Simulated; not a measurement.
# Sc2GaN3: one candidate of a structure search, part 2 of 3

Aim: relax a trial structure of Sc2GaN3 and see where it ends.

DFT PBE, scalar-relativistic, plane waves, PAW.

## 4. Coarse relaxation

File input.yaml:

```yaml
crystal:
  lattice:
    - [-1.71971076, 1.71971076, 7.29611482]
    - [1.71971076, -1.71971076, 7.29611482]
    - [1.71971076, 1.71971076, -7.29611482]
  atoms:
    - { symbol: Sc, position: [0.66666667, 0.66666667, 0.0] }
    - { symbol: Sc, position: [0.33333333, 0.33333333, 0.0] }
    - { symbol: Ga, position: [0.0, 0.0, 0.0] }
    - { symbol: "N", position: [0.83333333, 0.83333333, 0.0] }
    - { symbol: "N", position: [0.5, 0.5, 0.0] }
    - { symbol: "N", position: [0.16666667, 0.16666667, 0.0] }
basis:
  ecutwfc: 420
kpoints:
  mp_grid: { grid: [8, 8, 8] }
hamiltonian:
  xc: pbe
scf:
  occupations: { method: gaussian, width: 0.1 }
  lower_state_search: "off"
output:
  forces: true
  stress: true
  eigenvalues: true
relax:
  adjacent_minimum: "off"
  f_tol: 0.04
  max_steps: 70
  cell: { stress_tol: 0.4 }
```

On the command line:

```sh
$ dft run input.yaml --threads 1 --pin off --max-ram 2560MiB --backend cpu --events-out ev --progress --plain --runs-dir out
```

Output:

```text
Warning: RAYON_NUM_THREADS=1 ignored (pool sized by the plan → 1); use --threads N
basis.fft_grid_basis auto: the FFT boxes are laid along the combinations [[1, 0, 1], [0, 1, 1], [0, 0, 1]] of the cell's own vectors, 3.439, 3.439 and 7.691 Å long. The dense box has 24×24×54 points. Along the cell's own vectors, as sized, it would have 54×54×54, 5.06 times as many. Of the 16 symmetry operations that the crystal satisfies within crystal.symmetry.tolerance (time reversal apart; of a slab, those that keep its plane) the dense box along the cell's own vectors carries 16, and the one as laid loses 12 of those. basis.fft_grid_basis: typed keeps the cell's own vectors: state it where this run's energies or levels are differenced outside the engine with another run's, or held beside a run that keeps those vectors.
Engine: dft, x86_64-unknown-linux-gnu
Pseudopotentials: kind: paw
Pseudopotential: Sc, paw, valence charge 11, recommended cutoff 420 eV (normal), Sc.paw
Pseudopotential: Ga, paw, valence charge 13, recommended cutoff 420 eV (normal), Ga.paw
Pseudopotential: N, paw, valence charge 5, recommended cutoff 420 eV (normal), N.paw
Functional definition: PBE
  parameter kappa = 0.804
  parameter beta = 0.06672455060314922
  exchange = pbe_x(kappa = kappa, mu = beta*pi^2/3)
  correlation = pbe_c(beta = beta)
Crystal: 6 atoms, lattice volume = 86.310 Å³
Basis set: ecut = 420 eV, 1657 PW (Γ), FFT grids on a1+a3, a2+a3, a3, exchange–correlation on 48×48×108 points (8 copies of the dense FFT grid, shifted against one another)
Bands: 31, of which v1, the nominal top of the filled ones, is band 25 counted from 1 (24 counted from 0)
Symmetry: 16 space group operations
Space group: I4/mmm (ITA 139), of the structure as read, at distance tolerance 4.4e-5 Å
k-points: 59 of 512
Non-local potential: Sc, projectors of the file, l = 0: 3, l = 1: 2, l = 2: 3, l = 3: 1
Non-local potential: Ga, projectors of the file, l = 0: 2, l = 1: 2, l = 2: 3, l = 3: 1
Non-local potential: N, projectors of the file, l = 0: 2, l = 1: 2, l = 2: 1
PAW form: soft (Blöchl's): semilocal exchange-correlation on the pseudo side does not see the compensation charge
PAW one-centre angular grid: Sc, 590 points (default); XC on 64 Gauss nodes
PAW one-centre angular grid: Ga, 590 points (default); XC on 64 Gauss nodes
PAW one-centre angular grid: N, 110 points (default); XC on 64 Gauss nodes
Initial density: superposition of atomic densities (neutral atoms: chi_scale 0, normalization atom), corrected by the library's trained network
Initial wavefunctions: pseudopotential atomic-orbital guess
Functional: x = pbe(κ = 0.804, μ = 0.2195149727645171), c = pbe(β = 0.06672455060314922)
SCF iter   1: F=—  HF=-9211.553565 eV  |F-HF|=—  |Δ(HF+E_count)|=         —  Δρ=2.85e-3  dr2=1.80e-2  ethr=1.77e-3  ⟨swp⟩=4.2  Hψ=7003  notcnv=0
preconditioner: auto → Resta (q_TF=auto, 2.491 Å⁻¹)  ε∞=6.0  [insulator: Δε(μ)=0.428 eV  Ē_g=10.466 eV  σ=0.100 eV  W_gap=0.79  n_scr=20 (ndim 8)  ℏωp=23.3 eV  f_vac=0.000  D(μ)=0.09/eV (n_scr^D=0)  ε∞_Penn≈6.0]
SCF iter   2: F=—  HF=-9211.551105 eV  |F-HF|=—  |Δ(HF+E_count)|=   2.46e-3  Δρ=1.59e-3  dr2=1.89e-3  ethr=3.61e-5  ⟨swp⟩=2.0  Hψ=2560  notcnv=0
SCF iter   3: F=—  HF=-9211.550901 eV  |F-HF|=—  |Δ(HF+E_count)|=   2.04e-4  Δρ=5.28e-4  dr2=4.91e-4  ethr=3.79e-6  ⟨swp⟩=2.0  Hψ=2387  notcnv=0
SCF iter   4: F=—  HF=-9211.550918 eV  |F-HF|=—  |Δ(HF+E_count)|=   1.74e-5  Δρ=3.25e-4  dr2=1.15e-4  ethr=9.83e-7  ⟨swp⟩=2.0  Hψ=2133  notcnv=0
SCF iter   5: F=—  HF=-9211.550911 eV  |F-HF|=—  |Δ(HF+E_count)|=   6.88e-6  Δρ=1.12e-4  dr2=1.35e-5  ethr=2.30e-7  ⟨swp⟩=2.0  Hψ=2409  notcnv=0
SCF iter   6: F=—  HF=-9211.550978 eV  |F-HF|=—  |Δ(HF+E_count)|=   6.70e-5  Δρ=3.11e-5  dr2=8.45e-7  ethr=2.70e-8  ⟨swp⟩=2.0  Hψ=2278  notcnv=0
SCF iter   7: F=-9211.550979 eV  HF=-9211.550979 eV  |F-HF|=5.88e-9  |Δ(HF+E_count)|=   2.13e-7  Δρ=1.24e-5  dr2=9.61e-8  ethr=2.00e-10  ⟨swp⟩=6.1  Hψ=7215  notcnv=0
SCF 1 converged in 7 iterations: F = -9211.550979 eV  dr2 = 9.61e-8
relax step   1: F+E_penalty+E_count = -9211.55097856 eV  Δ(F+E_penalty+E_count) = +0.000e0 eV  max|allowed force component| = 5.065e-1 eV/Å  Δτ_max = 0.0000 Å  P = -28.976 GPa  Ω = 86.310 Å³  (7 SCF iters, dr2 threshold 1.00e-7 eV, accepted)
Crystal: 6 atoms, lattice volume = 74.326 Å³
Basis set: ecut = 420 eV, 1491 PW (Γ), FFT grids on a1+a3, a2+a3, a3, exchange–correlation on 48×48×108 points (8 copies of the dense FFT grid, shifted against one another)
Initial density: handed on by an earlier stage of this run
Initial wavefunctions: those handed on with the density
iter 1 solved again at ethr=8.67e-4 eV; its pass at ethr=3.10e-3 eV (dr2=4.33e-1 eV) is discarded
SCF iter   1: F=—  HF=-9213.507625 eV  |F-HF|=—  |Δ(HF+E_count)|=         —  Δρ=1.90e-2  dr2=4.34e-1  ethr=8.67e-4  ⟨swp⟩=1.1  Hψ=9866  notcnv=0
preconditioner: auto → Resta (q_TF=auto, 2.554 Å⁻¹)  ε∞=4.3  [insulator: Δε(μ)=0.751 eV  Ē_g=16.165 eV  σ=0.100 eV  W_gap=1.00  n_scr=20 (ndim 8)  ℏωp=29.2 eV  f_vac=0.000  D(μ)=0.00/eV (n_scr^D=0)  ε∞_Penn≈4.3]
SCF iter   2: F=—  HF=-9213.416235 eV  |F-HF|=—  |Δ(HF+E_count)|=   9.14e-2  Δρ=8.00e-3  dr2=5.86e-2  ethr=8.67e-4  ⟨swp⟩=2.1  Hψ=2846  notcnv=0
SCF iter   3: F=—  HF=-9213.405188 eV  |F-HF|=—  |Δ(HF+E_count)|=   1.10e-2  Δρ=3.34e-3  dr2=1.34e-2  ethr=1.17e-4  ⟨swp⟩=2.1  Hψ=2977  notcnv=0  defer=88
SCF iter   4: F=—  HF=-9213.402993 eV  |F-HF|=—  |Δ(HF+E_count)|=   2.19e-3  Δρ=1.37e-3  dr2=1.16e-3  ethr=2.68e-5  ⟨swp⟩=2.0  Hψ=2269  notcnv=0  defer=88
SCF iter   5: F=—  HF=-9213.403065 eV  |F-HF|=—  |Δ(HF+E_count)|=   7.13e-5  Δρ=7.01e-4  dr2=4.27e-4  ethr=2.33e-6  ⟨swp⟩=2.0  Hψ=2394  notcnv=0  defer=88
SCF iter   6: F=—  HF=-9213.403147 eV  |F-HF|=—  |Δ(HF+E_count)|=   8.20e-5  Δρ=1.48e-4  dr2=1.27e-5  ethr=8.53e-7  ⟨swp⟩=2.0  Hψ=2335  notcnv=0  defer=88
SCF iter   7: F=—  HF=-9213.403154 eV  |F-HF|=—  |Δ(HF+E_count)|=   7.03e-6  Δρ=3.83e-5  dr2=9.51e-7  ethr=2.54e-8  ⟨swp⟩=2.0  Hψ=2735  notcnv=0  defer=88
SCF iter   8: F=-9213.403153 eV  HF=-9213.403153 eV  |F-HF|=7.62e-8  |Δ(HF+E_count)|=   1.99e-7  Δρ=1.44e-5  dr2=9.60e-8  ethr=1.20e-9  ⟨swp⟩=8.3  Hψ=7912  notcnv=0
SCF 2 converged in 8 iterations: F = -9213.403153 eV  dr2 = 9.60e-8
relax step   2: F+E_penalty+E_count = -9213.40315330 eV  Δ(F+E_penalty+E_count) = -1.852e0 eV  max|allowed force component| = 3.350e-1 eV/Å  Δτ_max = 0.0313 Å  P = -17.368 GPa  Ω = 74.326 Å³  energy of the carried Pulay correction = +2.546e-2 eV  (8 SCF iters, dr2 threshold 6.00e-7 eV, accepted)
Crystal: 6 atoms, lattice volume = 64.300 Å³
Basis set: ecut = 420 eV, 1275 PW (Γ), FFT grids on a1+a3, a2+a3, a3, exchange–correlation on 48×48×108 points (8 copies of the dense FFT grid, shifted against one another)
iter 1 solved again at ethr=9.60e-4 eV; its pass at ethr=3.10e-3 eV (dr2=4.80e-1 eV) is discarded
SCF iter   1: F=—  HF=-9214.014122 eV  |F-HF|=—  |Δ(HF+E_count)|=         —  Δρ=2.35e-2  dr2=4.83e-1  ethr=9.60e-4  ⟨swp⟩=1.0  Hψ=10274  notcnv=0
preconditioner: auto → Resta (q_TF=auto, 2.616 Å⁻¹)  ε∞=4.6  [insulator: Δε(μ)=0.521 eV  Ē_g=16.668 eV  σ=0.100 eV  W_gap=1.00  n_scr=20 (ndim 8)  ℏωp=31.4 eV  f_vac=0.000  D(μ)=0.00/eV (n_scr^D=0)  ε∞_Penn≈4.6]
SCF iter   2: F=—  HF=-9213.903057 eV  |F-HF|=—  |Δ(HF+E_count)|=   1.11e-1  Δρ=7.85e-3  dr2=5.78e-2  ethr=9.60e-4  ⟨swp⟩=2.0  Hψ=2850  notcnv=0
SCF iter   3: F=—  HF=-9213.891866 eV  |F-HF|=—  |Δ(HF+E_count)|=   1.12e-2  Δρ=3.44e-3  dr2=1.20e-2  ethr=1.16e-4  ⟨swp⟩=2.6  Hψ=2993  notcnv=0  defer=89
SCF iter   4: F=—  HF=-9213.889757 eV  |F-HF|=—  |Δ(HF+E_count)|=   2.11e-3  Δρ=1.28e-3  dr2=7.93e-4  ethr=2.40e-5  ⟨swp⟩=2.0  Hψ=2315  notcnv=0  defer=89
SCF iter   5: F=—  HF=-9213.889858 eV  |F-HF|=—  |Δ(HF+E_count)|=   1.01e-4  Δρ=5.40e-4  dr2=2.02e-4  ethr=1.59e-6  ⟨swp⟩=2.0  Hψ=2741  notcnv=0  defer=89
SCF iter   6: F=—  HF=-9213.889837 eV  |F-HF|=—  |Δ(HF+E_count)|=   2.08e-5  Δρ=1.22e-4  dr2=8.27e-6  ethr=4.04e-7  ⟨swp⟩=2.0  Hψ=2749  notcnv=0  defer=89
SCF iter   7: F=-9213.889840 eV  HF=-9213.889840 eV  |F-HF|=1.39e-8  |Δ(HF+E_count)|=   3.00e-6  Δρ=2.64e-5  dr2=3.35e-7  ethr=1.20e-9  ⟨swp⟩=7.2  Hψ=8239  notcnv=0
the search or the solves at the SCF's close seem to have found levels that the self-consistency loop had missed (the run counts 1). By its estimate they hold under 1e-12 electrons; where the run keeps them, the occupations were computed again with them
SCF 3 converged in 7 iterations: F = -9213.889840 eV  dr2 = 3.35e-7
relax step   3: F+E_penalty+E_count = -9213.88984002 eV  Δ(F+E_penalty+E_count) = -4.867e-1 eV  max|allowed force component| = 5.414e-1 eV/Å  Δτ_max = 0.0724 Å  P = +5.780 GPa  Ω = 64.300 Å³  energy of the carried Pulay correction = +4.988e-2 eV  (7 SCF iters, dr2 threshold 6.00e-7 eV, accepted)
[... 13 lines left out ...]
relax step   4: F+E_penalty+E_count = -9213.93490063 eV  Δ(F+E_penalty+E_count) = -4.506e-2 eV  max|allowed force component| = 1.761e-1 eV/Å  Δτ_max = 0.0383 Å  P = -0.310 GPa  Ω = 66.349 Å³  energy of the carried Pulay correction = +4.463e-2 eV  (7 SCF iters, dr2 threshold 6.00e-7 eV, accepted)
[... 9 lines left out ...]
relax step   5: F+E_penalty+E_count = -9213.93766623 eV  Δ(F+E_penalty+E_count) = -2.766e-3 eV  max|allowed force component| = 1.662e-2 eV/Å  Δτ_max = 0.0100 Å  P = -0.070 GPa  Ω = 66.228 Å³  energy of the carried Pulay correction = +4.493e-2 eV  (5 SCF iters, dr2 threshold 6.00e-7 eV, accepted)
[... 8 lines left out ...]
relax step   6: F+E_penalty+E_count = -9213.93790101 eV  Δ(F+E_penalty+E_count) = -2.348e-4 eV  max|allowed force component| = 5.717e-3 eV/Å  Δτ_max = 0.0005 Å  P = +0.043 GPa  Ω = 66.192 Å³  energy of the carried Pulay correction = +4.502e-2 eV  (4 SCF iters, dr2 threshold 4.43e-7 eV, accepted)
[... 11 lines left out ...]
relax step   7: F+E_penalty+E_count = -9213.92158930 eV  Δ(F+E_penalty+E_count) = +1.631e-2 eV  max|allowed force component| = 5.601e-3 eV/Å  Δτ_max = 0.0000 Å  P = -0.322 GPa  Ω = 66.192 Å³  stress off target by 5.16e-1 GPa  SCF on the basis re-selected at this cell (its energy is not comparable with the rows above)  (6 SCF iters)
[... 10 lines left out ...]
relax step   8: F+E_penalty+E_count = -9213.92206790 eV  Δ(F+E_penalty+E_count) = -4.786e-4 eV  max|allowed force component| = 8.855e-3 eV/Å  Δτ_max = 0.0007 Å  P = +0.023 GPa  Ω = 66.080 Å³  energy of the carried Pulay correction = +3.150e-4 eV  (4 SCF iters, dr2 threshold 6.00e-7 eV, accepted)
iter 1 solved again at ethr=8.57e-9 eV; its pass at ethr=3.10e-3 eV (dr2=4.28e-6 eV) is discarded
SCF iter   1: F=—  HF=-9213.921582 eV  |F-HF|=—  |Δ(HF+E_count)|=         —  Δρ=2.17e-5  dr2=1.54e-7  ethr=8.57e-9  ⟨swp⟩=3.5  Hψ=12144  notcnv=0
preconditioner: auto → Resta (q_TF=auto, 2.604 Å⁻¹)  ε∞=4.4  [insulator: Δε(μ)=0.480 eV  Ē_g=16.684 eV  σ=0.100 eV  W_gap=1.00  n_scr=20 (ndim 8)  ℏωp=31.0 eV  f_vac=0.000  D(μ)=0.00/eV (n_scr^D=0)  ε∞_Penn≈4.4]
SCF iter   2: F=—  HF=-9213.921687 eV  |F-HF|=—  |Δ(HF+E_count)|=   1.05e-4  Δρ=1.23e-5  dr2=7.20e-8  ethr=3.09e-10  ⟨swp⟩=2.0  Hψ=3304  notcnv=0
SCF iter   3: F=—  HF=-9213.921687 eV  |F-HF|=—  |Δ(HF+E_count)|=   9.38e-9  Δρ=6.56e-6  dr2=1.89e-8  ethr=1.44e-10  ⟨swp⟩=2.4  Hψ=2514  notcnv=0
SCF iter   4: F=-9213.921687 eV  HF=-9213.921687 eV  |F-HF|=8.88e-10  |Δ(HF+E_count)|=   5.54e-9  Δρ=1.69e-6  dr2=1.49e-9  ethr=7.68e-12  ⟨swp⟩=2.8  Hψ=6371  notcnv=0
SCF 9 converged in 4 iterations: F = -9213.921687 eV  dr2 = 1.49e-9
relax step   9: F+E_penalty+E_count = -9213.92168736 eV  Δ(F+E_penalty+E_count) = +3.805e-4 eV  max|allowed force component| = 9.029e-3 eV/Å  Δτ_max = 0.0000 Å  P = +0.017 GPa  Ω = 66.080 Å³  stress off target by 2.29e-2 GPa  SCF on the basis re-selected at this cell (its energy is not comparable with the rows above)  (4 SCF iters)
basis re-selected at this cell: Δ(F+E_penalty+E_count) = +3.805e-4 eV, ΔP = -0.005 GPa vs the last step (what re-selecting the basis moved, of the pressure what is left beyond the Pulay correction that the steps carried, after the strain that the cell walked since its last selection, with what the two solves' SCF thresholds leave and, on support functions, any second-order correction that the steps lacked; it is no measure of the basis error at this ecutwfc). This SCF's stress stands 2.29e-2 GPa from its target on what of the cell is left free (relax.cell.stress_tol is 4.00e-1 GPa) and its largest allowed force component is 9.03e-3 eV/Å (relax.f_tol is 4.00e-2 eV/Å): within both
SCF converged after 4 iterations
Free energy (F): -9213.921687 eV
Harris-Foulkes:  -9213.921687 eV  (|F-HF|=8.88e-10)
Internal energy: -9213.921685 eV  (E = F + TS)
E sigma→0 (E₀):  -9213.921686 eV
Entropy (-TS):   -0.000002 eV (-0.000 meV/atom)
Fermi energy:    12.617932 eV
--- Per-component energies (eV) ---
  E_band       = -168.244616
  E_kinetic    = 1035.185923
  E_local      = -3393.432266  (includes V_loc(G=0)·N_el)
  E_nonlocal   = 726.454608
  E_hartree    = 1362.081259
  E_xc         = -461.680330
  E_vxc        = -550.883731  (∫ρ·V_xc dr)
  E_paw        = -4286.541581  (= ΣΔE_a)
  E_vpaw       = -709.731199  (= ΣTr[D̂ρ^β])
  E_aug_tail   = 0.000183  (compensation charges beyond the density's cutoff)
  E_ewald      = -4195.989480
  E_smearing   = -0.000002  (= −TS)
  E_closure    = 0.000000  (closes the sum)
  Σ components = -9213.921687   (vs F -9213.921687, Δ=0.00e0)
--- Forces (eV/Å), atoms counted from 1 ---
  atom   1  Sc     0.00000000     0.00000000     0.00902929
  atom   2  Sc     0.00000000     0.00000000    -0.00902929
  atom   3  Ga    -0.00000000     0.00000000     0.00000000
  atom   4  N     -0.00000000    -0.00000000     0.00418079
  atom   5  N      0.00000000     0.00000000     0.00000000
  atom   6  N      0.00000000    -0.00000000    -0.00418079
  max |Σ_I F_I| component: 1.73e-18 eV/Å
--- Stress (GPa, compression-positive) ---
        0.022923      -0.000000       0.000000
       -0.000000       0.022923       0.000000
        0.000000       0.000000       0.006650
  P = ⅓ Tr σ = 0.0175 GPa (0.175 kbar)
--- Band table (eV; the first three rows and the last of 59) ---
  k-point 0: bands = ["-35.8177", "-35.7608", "-14.6877", "-14.3972", "-14.3468", "-14.3468", "-14.2563", "-14.2563", "-2.7983", "-2.4064", "-2.0464", "-1.8911", "-1.8831", "-1.8831", "-0.9692", "-0.0437", "7.8898", "8.1363", "10.2177", "10.2177", "11.6394", "11.6394", "12.2251", "12.3798", "12.3798", "12.9145", "13.9250", "13.9737", "15.6846", "15.6846", "16.4285"]
  k-point 1: bands = ["-35.8033", "-35.7546", "-14.6690", "-14.4684", "-14.3947", "-14.3254", "-14.3240", "-14.2954", "-2.5437", "-2.2673", "-2.0180", "-1.9011", "-1.8975", "-1.8917", "-0.7232", "0.0615", "7.2820", "8.0105", "9.5726", "10.5185", "10.5730", "10.7543", "10.9525", "11.8810", "11.8913", "14.3285", "15.0222", "15.0747", "15.2911", "16.2770", "16.9450"]
  k-point 2: bands = ["-35.7686", "-35.7398", "-14.6433", "-14.5469", "-14.5096", "-14.4390", "-14.3895", "-14.3432", "-2.3884", "-2.2106", "-1.9413", "-1.9219", "-1.9124", "-1.2644", "-0.3894", "0.2592", "6.4927", "8.3050", "8.4015", "9.0226", "9.7357", "10.0289", "11.1549", "11.3817", "11.4286", "14.4163", "15.5418", "16.3500", "16.7923", "16.9476", "17.0971"]
  k-point 58: bands = ["-35.8173", "-35.7613", "-14.6568", "-14.4311", "-14.3476", "-14.3476", "-14.2555", "-14.2555", "-2.7218", "-2.1351", "-2.0465", "-1.8911", "-1.8833", "-1.8833", "-1.4920", "0.0269", "8.1215", "9.3912", "9.9457", "10.2722", "10.2722", "11.7093", "11.7093", "12.0954", "12.0954", "12.8601", "14.0172", "14.6488", "16.3801", "16.3801", "16.4328"]
--- Relaxed structure (7 steps of the walk, 7 accepted, 2 SCFs on fresh bases) ---
  F+E_penalty+E_count = -9213.92168736 eV   max|allowed force component| = 9.029e-3 eV/Å   (the final SCF, on the basis selected at the relaxed cell)
  cell:  # Å, volume = 66.0800 Å³
    - [-1.577743985969339, 1.577743985969339, 6.636466545173496]
    - [1.577743985969339, -1.577743985969339, 6.636466545173496]
    - [1.577743985969339, 1.577743985969339, -6.636466545173496]
  atoms:
    - { symbol: Sc, position: [0.6630337722132588, 0.6630337722132588, 5.3775135893441986e-33] }
    - { symbol: Sc, position: [0.3369662277867413, 0.3369662277867413, 5.821194965213068e-33] }
    - { symbol: Ga, position: [3.714998321824317e-20, 3.7149983218226484e-20, -1.6939908997277686e-32] }
    - { symbol: N, position: [0.8358893284178123, 0.8358893284178123, 1.9778630468858694e-33] }
    - { symbol: N, position: [0.5, 0.5, -3.6225419738078284e-33] }
    - { symbol: N, position: [0.16411067158218756, 0.16411067158218756, 3.252923252124601e-33] }
```

It took 73 s on 1 thread of Intel Xeon Platinum 8259CL at 2.50GHz (Skylake/Cascade Lake), shared host; peak memory 0.51 GiB.

Step by step:

```csv
step,energy from step 1 (eV/cell),largest force component (eV/Å),pressure (GPa),volume (Å³)
1,0.0000,0.5065,-28.98,86.31
2,-1.8522,0.3350,-17.37,74.33
3,-2.3389,0.5414,5.78,64.30
4,-2.3839,0.1761,-0.31,66.35
5,-2.3867,0.0166,-0.07,66.23
6,-2.3869,0.0057,0.04,66.19
7,-2.3706,0.0056,-0.32,66.19
8,-2.3711,0.0089,0.02,66.08
9,-2.3707,0.0090,0.02,66.08
```

Step 1 is the start. Steps 7, 9 each repeat the geometry before them on a plane-wave basis chosen anew, so the energy can jump there without any move.

Lengths and angles in the start's conventional setting:

|  | before | after | change |
| --- | --- | --- | --- |
| a (Å) | 3.439 | 3.155 | -8.3 % |
| b (Å) | 3.439 | 3.155 | -8.3 % |
| c (Å) | 14.592 | 13.273 | -9.0 % |
| volume (Å³/atom) | 14.39 | 11.01 | -23.4 % |
| shortest distance (Å) | 2.432 | 2.164 | -11.0 % |
| space group (0.01 Å) | I4/mmm | I4/mmm | same |

Forces and stress were held to the start's 16 operations: a distortion of lower symmetry was not tested.

(Part 2 of 3 ends here.)
